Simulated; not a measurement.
# CsTa2P3: one candidate structure, part 2 of 2

Aim: relax CsTa2P3 from this start, Li3CeBi2 type (P-3m1, No. 164), and see where it ends.

DFT PBE, scalar-relativistic, plane waves, PAW.

### 4 Full relaxation

input.yaml reads:

```yaml
crystal:
  lattice:
    - [4.2574814134, 0.0, 0.0]
    - [-2.1287407067, 3.6870870602, 0.0]
    - [0.0, 0.0, 8.920414397]
  atoms:
    - { symbol: Cs, position: [0.0, 0.0, 0.0] }
    - { symbol: Ta, position: [0.3333333333, 0.6666666667, 0.4067837696] }
    - { symbol: Ta, position: [0.6666666667, 0.3333333333, 0.5932162304] }
    - { symbol: P, position: [0.3333333333, 0.6666666667, 0.7049245389] }
    - { symbol: P, position: [0.6666666667, 0.3333333333, 0.2950754611] }
    - { symbol: P, position: [0.0, 0.0, 0.5] }
basis:
  ecutwfc: 420
kpoints:
  mp_grid: { grid: [12, 12, 4] }
hamiltonian:
  xc: pbe
scf:
  occupations: { method: gaussian, width: 0.1 }
output:
  forces: true
  stress: true
  eigenvalues: true
  write_density: true
  write_potential: true
  elf: true
  volumetric_format: npy
relax:
  adjacent_minimum: "off"
  f_tol: 0.01
  max_steps: 80
  cell: { stress_tol: 0.05 }
```

Run with:

```
$ dft run input.yaml --threads 1 --pin off --max-ram 2560MiB --backend cpu --events-out ev --progress --plain --runs-dir out
```

Output:

```text
Warning: RAYON_NUM_THREADS=1 ignored (pool sized by the plan → 1); use --threads N
Engine: dft, aarch64-unknown-linux-gnu
Pseudopotentials: kind: paw
Pseudopotential: Cs, paw, valence charge 9, recommended cutoff 420 eV (normal), Cs.paw
Pseudopotential: Ta, paw, valence charge 13, recommended cutoff 420 eV (normal), Ta.paw
Pseudopotential: P, paw, valence charge 5, recommended cutoff 420 eV (normal), P.paw
Functional definition: PBE
  parameter kappa = 0.804
  parameter beta = 0.06672455060314922
  exchange = pbe_x(kappa = kappa, mu = beta*pi^2/3)
  correlation = pbe_c(beta = beta)
Crystal: 6 atoms, lattice volume = 140.030 Å³
Basis set: ecut = 420 eV, 2747 PW (Γ), exchange–correlation on 60×60×120 points (8 copies of the dense FFT grid, shifted against one another)
Bands: 31, of which v1, the nominal top of the filled ones, is band 25 counted from 1 (24 counted from 0)
Symmetry: 12 space group operations
Space group: P-3m1 (ITA 164), of the structure as read, at distance tolerance 5.2e-5 Å
k-points: 69 of 576
Non-local potential: Cs, projectors of the file, l = 0: 3, l = 1: 2, l = 2: 2, l = 3: 2
Non-local potential: Ta, projectors of the file, l = 0: 3, l = 1: 2, l = 2: 2, l = 3: 1
Non-local potential: P, projectors of the file, l = 0: 2, l = 1: 2, l = 2: 2
PAW form: soft (Blöchl's): semilocal exchange-correlation on the pseudo side does not see the compensation charge
PAW one-centre angular grid: Cs, 194 points (default); XC on 64 Gauss nodes
PAW one-centre angular grid: Ta, 590 points (default); XC on 64 Gauss nodes
PAW one-centre angular grid: P, 110 points (default); XC on 64 Gauss nodes
Initial density: superposition of atomic densities (neutral atoms: chi_scale 0, normalization atom), corrected by the library's trained network
Initial wavefunctions: pseudopotential atomic-orbital guess
Functional: x = pbe(κ = 0.804, μ = 0.2195149727645171), c = pbe(β = 0.06672455060314922)
SCF iter   1: F=—  HF=-27804.643770 eV  |F-HF|=—  |Δ(HF+E_count)|=         —  Δρ=5.28e-3  dr2=6.32e-2  ethr=1.77e-3  ⟨swp⟩=7.7  Hψ=10995  notcnv=0
preconditioner: auto → LDOS  [metal: Δε(μ)=0.019 eV  Ē_g=7.257 eV  σ=0.100 eV  W_gap=0.10  n_scr=36 (ndim 8)  ℏωp=17.8 eV  f_vac=0.016  D(μ)=4.15/eV (n_scr^D=36)  β→1.0]
SCF iter   2: F=—  HF=-27804.637613 eV  |F-HF|=—  |Δ(HF+E_count)|=   6.16e-3  Δρ=1.75e-3  dr2=6.69e-3  ethr=1.26e-4  ⟨swp⟩=2.0  Hψ=3687  notcnv=0  defer=8
SCF iter   3: F=—  HF=-27804.637611 eV  |F-HF|=—  |Δ(HF+E_count)|=   2.79e-6  Δρ=5.79e-4  dr2=1.53e-3  ethr=1.34e-5  ⟨swp⟩=2.0  Hψ=3203  notcnv=0  defer=8
SCF iter   4: F=—  HF=-27804.637396 eV  |F-HF|=—  |Δ(HF+E_count)|=   2.15e-4  Δρ=1.67e-4  dr2=9.76e-5  ethr=3.05e-6  ⟨swp⟩=2.0  Hψ=2618  notcnv=0  defer=8
SCF iter   5: F=—  HF=-27804.637390 eV  |F-HF|=—  |Δ(HF+E_count)|=   5.95e-6  Δρ=3.35e-5  dr2=3.99e-6  ethr=1.95e-7  ⟨swp⟩=2.0  Hψ=2830  notcnv=0  defer=8
SCF iter   6: F=-27804.637390 eV  HF=-27804.637390 eV  |F-HF|=5.79e-8  |Δ(HF+E_count)|=   3.17e-7  Δρ=5.73e-6  dr2=9.68e-8  ethr=2.00e-10  ⟨swp⟩=15.8  Hψ=19173  notcnv=0
SCF 1 converged in 6 iterations: F = -27804.637390 eV  dr2 = 9.68e-8
relax step   1: F+E_penalty+E_count = -27804.63738989 eV  Δ(F+E_penalty+E_count) = +0.000e0 eV  max|allowed force component| = 7.687e-2 eV/Å  Δτ_max = 0.0000 Å  P = +0.103 GPa  Ω = 140.030 Å³  (6 SCF iters, dr2 threshold 1.00e-7 eV, accepted)
Crystal: 6 atoms, lattice volume = 140.455 Å³
Initial density: handed on by an earlier stage of this run
Initial wavefunctions: those handed on with the density
iter 1 solved again at ethr=1.01e-6 eV; its pass at ethr=3.10e-3 eV (dr2=5.05e-4 eV) is discarded
SCF iter   1: F=—  HF=-27804.638434 eV  |F-HF|=—  |Δ(HF+E_count)|=         —  Δρ=6.59e-4  dr2=5.10e-4  ethr=1.01e-6  ⟨swp⟩=3.4  Hψ=12295  notcnv=0
preconditioner: auto → LDOS  [metal: Δε(μ)=0.026 eV  Ē_g=7.273 eV  σ=0.100 eV  W_gap=0.14  n_scr=36 (ndim 8)  ℏωp=17.7 eV  f_vac=0.017  D(μ)=3.91/eV (n_scr^D=36)  β→1.0]
SCF iter   2: F=—  HF=-27804.638349 eV  |F-HF|=—  |Δ(HF+E_count)|=   8.56e-5  Δρ=2.03e-4  dr2=9.29e-5  ethr=1.01e-6  ⟨swp⟩=2.0  Hψ=3318  notcnv=0
SCF iter   3: F=—  HF=-27804.638334 eV  |F-HF|=—  |Δ(HF+E_count)|=   1.45e-5  Δρ=6.20e-5  dr2=6.73e-6  ethr=1.86e-7  ⟨swp⟩=2.0  Hψ=3682  notcnv=0
SCF iter   4: F=—  HF=-27804.638333 eV  |F-HF|=—  |Δ(HF+E_count)|=   1.57e-6  Δρ=1.47e-5  dr2=5.22e-7  ethr=1.35e-8  ⟨swp⟩=2.0  Hψ=3582  notcnv=0
SCF iter   5: F=-27804.638332 eV  HF=-27804.638333 eV  |F-HF|=1.50e-8  |Δ(HF+E_count)|=   3.20e-8  Δρ=3.30e-6  dr2=2.45e-8  ethr=7.39e-10  ⟨swp⟩=12.2  Hψ=16549  notcnv=0
SCF 2 converged in 5 iterations: F = -27804.638332 eV  dr2 = 2.45e-8
relax step   2: F+E_penalty+E_count = -27804.63833250 eV  Δ(F+E_penalty+E_count) = -9.426e-4 eV  max|allowed force component| = 6.520e-2 eV/Å  Δτ_max = 0.0150 Å  P = -0.021 GPa  Ω = 140.455 Å³  energy of the carried Pulay correction = -6.061e-5 eV  (5 SCF iters, dr2 threshold 3.69e-7 eV, accepted)
Crystal: 6 atoms, lattice volume = 140.491 Å³
iter 1 solved again at ethr=4.74e-7 eV; its pass at ethr=3.10e-3 eV (dr2=2.37e-4 eV) is discarded
SCF iter   1: F=—  HF=-27804.638616 eV  |F-HF|=—  |Δ(HF+E_count)|=         —  Δρ=2.88e-4  dr2=2.38e-4  ethr=4.74e-7  ⟨swp⟩=2.0  Hψ=9966  notcnv=0
preconditioner: auto → LDOS  [metal: Δε(μ)=0.025 eV  Ē_g=7.276 eV  σ=0.100 eV  W_gap=0.14  n_scr=36 (ndim 8)  ℏωp=17.7 eV  f_vac=0.017  D(μ)=3.98/eV (n_scr^D=36)  β→1.0]
SCF iter   2: F=—  HF=-27804.638588 eV  |F-HF|=—  |Δ(HF+E_count)|=   2.75e-5  Δρ=1.33e-4  dr2=5.36e-5  ethr=4.74e-7  ⟨swp⟩=2.0  Hψ=3518  notcnv=0
SCF iter   3: F=—  HF=-27804.638578 eV  |F-HF|=—  |Δ(HF+E_count)|=   1.06e-5  Δρ=4.35e-5  dr2=8.17e-6  ethr=1.07e-7  ⟨swp⟩=2.0  Hψ=3717  notcnv=0
SCF iter   4: F=—  HF=-27804.638577 eV  |F-HF|=—  |Δ(HF+E_count)|=   1.10e-6  Δρ=1.37e-5  dr2=5.91e-7  ethr=1.63e-8  ⟨swp⟩=2.0  Hψ=2619  notcnv=0
SCF iter   5: F=-27804.638577 eV  HF=-27804.638577 eV  |F-HF|=1.86e-8  |Δ(HF+E_count)|=   8.00e-8  Δρ=2.62e-6  dr2=2.41e-8  ethr=5.31e-10  ⟨swp⟩=11.7  Hψ=16252  notcnv=0
SCF 3 converged in 5 iterations: F = -27804.638577 eV  dr2 = 2.41e-8
relax step   3: F+E_penalty+E_count = -27804.63857655 eV  Δ(F+E_penalty+E_count) = -2.441e-4 eV  max|allowed force component| = 9.542e-3 eV/Å  Δτ_max = 0.0043 Å  P = +0.034 GPa  Ω = 140.491 Å³  energy of the carried Pulay correction = -6.567e-5 eV  (5 SCF iters, dr2 threshold 2.66e-7 eV, accepted)
Crystal: 6 atoms, lattice volume = 140.510 Å³
iter 1 solved again at ethr=1.47e-8 eV; its pass at ethr=3.10e-3 eV (dr2=7.36e-6 eV) is discarded
SCF iter   1: F=—  HF=-27804.638585 eV  |F-HF|=—  |Δ(HF+E_count)|=         —  Δρ=4.33e-5  dr2=7.79e-6  ethr=1.47e-8  ⟨swp⟩=2.7  Hψ=10761  notcnv=0
preconditioner: auto → LDOS  [metal: Δε(μ)=0.025 eV  Ē_g=7.276 eV  σ=0.100 eV  W_gap=0.14  n_scr=36 (ndim 8)  ℏωp=17.7 eV  f_vac=0.017  D(μ)=3.96/eV (n_scr^D=36)  β→1.0]
SCF iter   2: F=—  HF=-27804.638584 eV  |F-HF|=—  |Δ(HF+E_count)|=   2.82e-7  Δρ=2.37e-5  dr2=2.16e-6  ethr=1.47e-8  ⟨swp⟩=2.0  Hψ=3243  notcnv=0
SCF iter   3: F=—  HF=-27804.638585 eV  |F-HF|=—  |Δ(HF+E_count)|=   2.10e-7  Δρ=5.74e-6  dr2=1.39e-7  ethr=4.31e-9  ⟨swp⟩=2.0  Hψ=3124  notcnv=0
SCF iter   4: F=—  HF=-27804.638585 eV  |F-HF|=—  |Δ(HF+E_count)|=   2.11e-8  Δρ=1.69e-6  dr2=8.07e-9  ethr=2.78e-10  ⟨swp⟩=2.1  Hψ=3065  notcnv=0
SCF iter   5: F=-27804.638585 eV  HF=-27804.638585 eV  |F-HF|=2.18e-11  |Δ(HF+E_count)|=  5.20e-10  Δρ=2.54e-7  dr2=8.93e-11  ethr=1.39e-11  ⟨swp⟩=8.4  Hψ=12559  notcnv=0
SCF 4 converged in 5 iterations: F = -27804.638585 eV  dr2 = 8.93e-11
relax step   4: F+E_penalty+E_count = -27804.63858463 eV  Δ(F+E_penalty+E_count) = -8.082e-6 eV  max|allowed force component| = 7.790e-4 eV/Å  Δτ_max = 0.0005 Å  P = +0.006 GPa  Ω = 140.510 Å³  energy of the carried Pulay correction = -6.836e-5 eV  (5 SCF iters, dr2 threshold 6.96e-9 eV, accepted)
Initial wavefunctions: pseudopotential atomic-orbital guess (no wavefunctions were taken with the density)
iter 1 solved again at ethr=8.79e-8 eV; its pass at ethr=3.10e-3 eV (dr2=4.39e-5 eV) is discarded
SCF iter   1: F=—  HF=-27804.638656 eV  |F-HF|=—  |Δ(HF+E_count)|=         —  Δρ=3.95e-6  dr2=3.04e-9  ethr=8.79e-8  ⟨swp⟩=4.0  Hψ=16922  notcnv=0
eigensolver tolerance schedule: the retry pair's looser diagonalisation over-reported the residual by 14453.64 of it (diagonalisation noise at 0.69 of the residual, at the tolerance the schedule requests for it); recorded, not acted on — ethr = c·dr2/N_el stays at c = 1.0e-1
SCF iter   2: F=—  HF=-27804.638658 eV  |F-HF|=—  |Δ(HF+E_count)|=   1.63e-6  Δρ=7.42e-7  dr2=8.28e-10  ethr=6.08e-12  ⟨swp⟩=3.5  Hψ=5151  notcnv=0
SCF iter   3: F=—  HF=-27804.638658 eV  |F-HF|=—  |Δ(HF+E_count)|=  2.18e-11  Δρ=2.54e-7  dr2=1.08e-10  ethr=1.66e-12  ⟨swp⟩=2.0  Hψ=3183  notcnv=0
SCF iter   4: F=-27804.638658 eV  HF=-27804.638658 eV  |F-HF|=1.46e-11  |Δ(HF+E_count)|=  1.09e-11  Δρ=6.34e-8  dr2=7.45e-12  ethr=1.00e-12  ⟨swp⟩=11.2  Hψ=12827  notcnv=0
SCF 5 converged in 4 iterations: F = -27804.638658 eV  dr2 = 7.45e-12
relax step   5: F+E_penalty+E_count = -27804.63865786 eV  Δ(F+E_penalty+E_count) = -7.322e-5 eV  max|allowed force component| = 7.686e-4 eV/Å  Δτ_max = 0.0000 Å  P = +0.006 GPa  Ω = 140.510 Å³  stress off target by 1.34e-2 GPa  SCF on the basis re-selected at this cell (its energy is not comparable with the rows above)  (4 SCF iters)
basis re-selected at this cell: Δ(F+E_penalty+E_count) = -7.322e-5 eV, ΔP = +0.001 GPa vs the last step (what re-selecting the basis moved, of the pressure what is left beyond the Pulay correction that the steps carried, after the strain that the cell walked since its last selection, with what the two solves' SCF thresholds leave and, on support functions, any second-order correction that the steps lacked; it is no measure of the basis error at this ecutwfc). This SCF's stress stands 1.34e-2 GPa from its target on what of the cell is left free (relax.cell.stress_tol is 5.00e-2 GPa) and its largest allowed force component is 7.69e-4 eV/Å (relax.f_tol is 1.00e-2 eV/Å): within both
SCF converged after 4 iterations
Free energy (F): -27804.638658 eV
Harris-Foulkes:  -27804.638658 eV  (|F-HF|=1.46e-11)
Internal energy: -27804.618858 eV  (E = F + TS)
E sigma→0 (E₀):  -27804.628758 eV
Entropy (-TS):   -0.019800 eV (-3.300 meV/atom)
Fermi energy:    9.870314 eV
--- Per-component energies (eV) ---
  E_band       = -396.691622
  E_kinetic    = 1088.809104
  E_local      = -3842.198838  (includes V_loc(G=0)·N_el)
  E_nonlocal   = 160.644999
  E_hartree    = 1592.674634
  E_xc         = -797.821603
  E_vxc        = -719.755256  (∫ρ·V_xc dr)
  E_paw        = -23568.071079  (= ΣΔE_a)
  E_vpaw       = -269.541105  (= ΣTr[D̂ρ^β])
  E_aug_tail   = 0.000305  (compensation charges beyond the density's cutoff)
  E_ewald      = -2438.656379
  E_smearing   = -0.019800  (= −TS)
  E_closure    = -0.000000  (closes the sum)
  Σ components = -27804.638658   (vs F -27804.638658, Δ=0.00e0)
--- Forces (eV/Å), atoms counted from 1 ---
  atom   1  Cs     0.00000000     0.00000000     0.00000000
  atom   2  Ta     0.00000000    -0.00000000    -0.00049833
  atom   3  Ta     0.00000000     0.00000000     0.00049833
  atom   4  P      0.00000000    -0.00000000     0.00076864
  atom   5  P      0.00000000     0.00000000    -0.00076864
  atom   6  P     -0.00000000     0.00000000     0.00000000
  max |Σ_I F_I| component: 4.63e-18 eV/Å
--- Stress (GPa, compression-positive) ---
        0.002862       0.000000      -0.000000
        0.000000       0.002862      -0.000000
       -0.000000      -0.000000       0.013447
  P = ⅓ Tr σ = 0.0064 GPa (0.064 kbar)
--- Band table (eV; the first three rows and the last of 69) ---
  k-point 0: bands = ["-57.7966", "-57.7489", "-24.4475", "-24.4232", "-24.4232", "-24.2425", "-24.1928", "-24.1928", "-12.2325", "-2.8384", "-0.6437", "1.2622", "1.2985", "1.2985", "1.7478", "4.5149", "4.5149", "6.3639", "6.9832", "6.9832", "7.8027", "9.2162", "9.3798", "9.3798", "9.9873", "9.9873", "11.4318", "12.6591", "12.7949", "12.7949", "13.3728"]
  k-point 1: bands = ["-57.7966", "-57.7489", "-24.4475", "-24.4232", "-24.4232", "-24.2425", "-24.1928", "-24.1928", "-12.2324", "-2.8545", "-0.5210", "0.8752", "1.2986", "1.2986", "2.0788", "4.5127", "4.5127", "6.1072", "6.9929", "6.9929", "8.1110", "9.1687", "9.3950", "9.3950", "9.9569", "9.9569", "11.4609", "12.5581", "12.6831", "12.6831", "13.5982"]
  k-point 2: bands = ["-57.7966", "-57.7489", "-24.4475", "-24.4232", "-24.4232", "-24.2425", "-24.1928", "-24.1928", "-12.2324", "-2.8700", "-0.3580", "0.5739", "1.2986", "1.2986", "2.2874", "4.5105", "4.5105", "5.8981", "7.0026", "7.0026", "8.3922", "9.1001", "9.4119", "9.4119", "9.9250", "9.9250", "11.5217", "12.3895", "12.5894", "12.5894", "14.0804"]
  k-point 68: bands = ["-57.7725", "-57.7725", "-24.5004", "-24.4977", "-24.4977", "-24.1684", "-24.1684", "-24.1520", "-12.1164", "-0.8028", "-0.0085", "-0.0085", "0.7489", "0.7489", "1.1219", "4.3030", "4.3030", "5.4644", "7.4215", "7.4215", "7.7260", "8.7705", "8.7705", "9.0824", "9.1769", "10.7918", "10.7918", "11.9761", "11.9761", "13.6151", "13.9455"]
--- Relaxed structure (4 steps of the walk, 4 accepted, 1 SCFs on fresh bases) ---
  F+E_penalty+E_count = -27804.63865786 eV   max|allowed force component| = 7.686e-4 eV/Å   (the final SCF, on the basis selected at the relaxed cell)
  cell:  # Å, volume = 140.5099 Å³
    - [4.261387530703762, 4.2107059846799324e-33, 7.895778739936875e-19]
    - [-2.130693765351881, 3.6904698569596976, -3.9478893699684336e-19]
    - [1.6543494030307705e-18, 3.3084033704266304e-33, 8.93458175431734]
  atoms:
    - { symbol: Cs, position: [9.342414744027763e-35, 5.182637636463746e-35, 3.241111527584427e-20] }
    - { symbol: Ta, position: [0.33333333333333326, 0.6666666666666665, 0.40659510255031883] }
    - { symbol: Ta, position: [0.6666666666666666, 0.33333333333333326, 0.5934048974496812] }
    - { symbol: P, position: [0.33333333333333326, 0.6666666666666665, 0.7034007640351916] }
    - { symbol: P, position: [0.6666666666666666, 0.33333333333333326, 0.2965992359648085] }
    - { symbol: P, position: [7.222237291452134e-35, 4.121625206951482e-35, 0.5] }
```

Run time: 1.8 min. Hardware: 1 thread of Arm Neoverse V2, shared host; peak memory 0.55 GiB.

The steps of the relaxation:

```csv
step,E - E(step 1) (eV/cell),largest force component (eV/Å),pressure (GPa),volume (Å³)
1,0.0000,0.0769,0.10,140.03
2,-0.0009,0.0652,-0.02,140.46
3,-0.0012,0.0095,0.03,140.49
4,-0.0012,0.0008,0.01,140.51
5,-0.0013,0.0008,0.01,140.51
```

Step 1 is the start. Step 5 repeats the geometry before it on a plane-wave basis chosen anew for that cell, so its energy need not be comparable with the rows above.

|  | before | after | change |
| --- | --- | --- | --- |
| a (Å) | 4.257 | 4.261 | +0.1 % |
| b (Å) | 4.257 | 4.261 | +0.1 % |
| c (Å) | 8.920 | 8.935 | +0.2 % |
| volume (Å³/atom) | 23.34 | 23.42 | +0.3 % |
| shortest distance (Å) | 2.595 | 2.598 | +0.1 % |
| space group (0.01 Å) | P-3m1 | P-3m1 | same |

Forces and stress were held to the start's 12 operations: a distortion of lower symmetry was not tested.

Density in a lattice plane of the grid's cell (edges 4.26 and 8.93 Å, at 0.000 of the third edge), which holds Cs and P.

Ten even steps from '0' (-0.06 e/Å³) to '9' (1.10 e/Å³):
```
799410001499
874210001247
221111111112
000111111100
000112221100
111123332111
111123432111
443223332234
455333332355
036433333463
455323333355
443223332234
111123432111
111123332111
000112221100
000111111100
221111111112
874210001247
799410001499
059520002595
```
Columns run along the first of these edges and rows up along the second, over one cell in 12 and 20 even steps from the bottom left corner. Atoms in the plane (fractional): Cs at (0.00, 0.00), P at (0.00, 0.50).

ELF in the same plane.

Ten even steps from '0' (0.01) to '9' (0.88):
```
379950005997
999510001599
753002420035
000147874100
000369996300
111258985211
542234543224
887422222478
258733333785
018844544881
258733333785
887422222478
542234543224
111258985211
000369996300
000147874100
753002420035
999510001599
379950005997
018971017981
```
Columns run along the first of these edges and rows up along the second, over one cell in 12 and 20 even steps from the bottom left corner. Atoms in the plane (fractional): Cs at (0.00, 0.00), P at (0.00, 0.50).

Both are smooth fields of the valence electrons: close to the nuclei they are not physical.

Outside the cores ELF peaks at 0.91 beside P, off the lines to its neighbours, 0.9 Å from P; 0.81 on the P–Ta line, 0.8 Å from P; 0.45 on the Ta–Ta line, 1.4 Å from Ta.

### 5 Results

What follows sums up all 2 parts. Changes of volume or cell count from the first structure of part 1.

Formation energies count from the elements, computed with the same settings in runs not shown here.

```
                          quantity                                                                       value
                              cell  a = 4.261 Å, b = 4.261 Å, c = 8.935 Å, α = 90.00°, β = 90.00°, γ = 120.00°
                       space group                                                             P-3m1 (No. 164)
                            volume                                                               23.42 Å³/atom
                   gap on the mesh                                                                none (metal)
formation energy from the elements                                                              -0.390 eV/atom
```

What this shows: The space group stayed P-3m1, and from the first guess the volume went from 23.70 to 23.42 Å³/atom. With -0.39 eV/atom it lies under the elements, which doesn't yet make it stable against other compounds of them. The runs treat Ta without spin-orbit coupling.
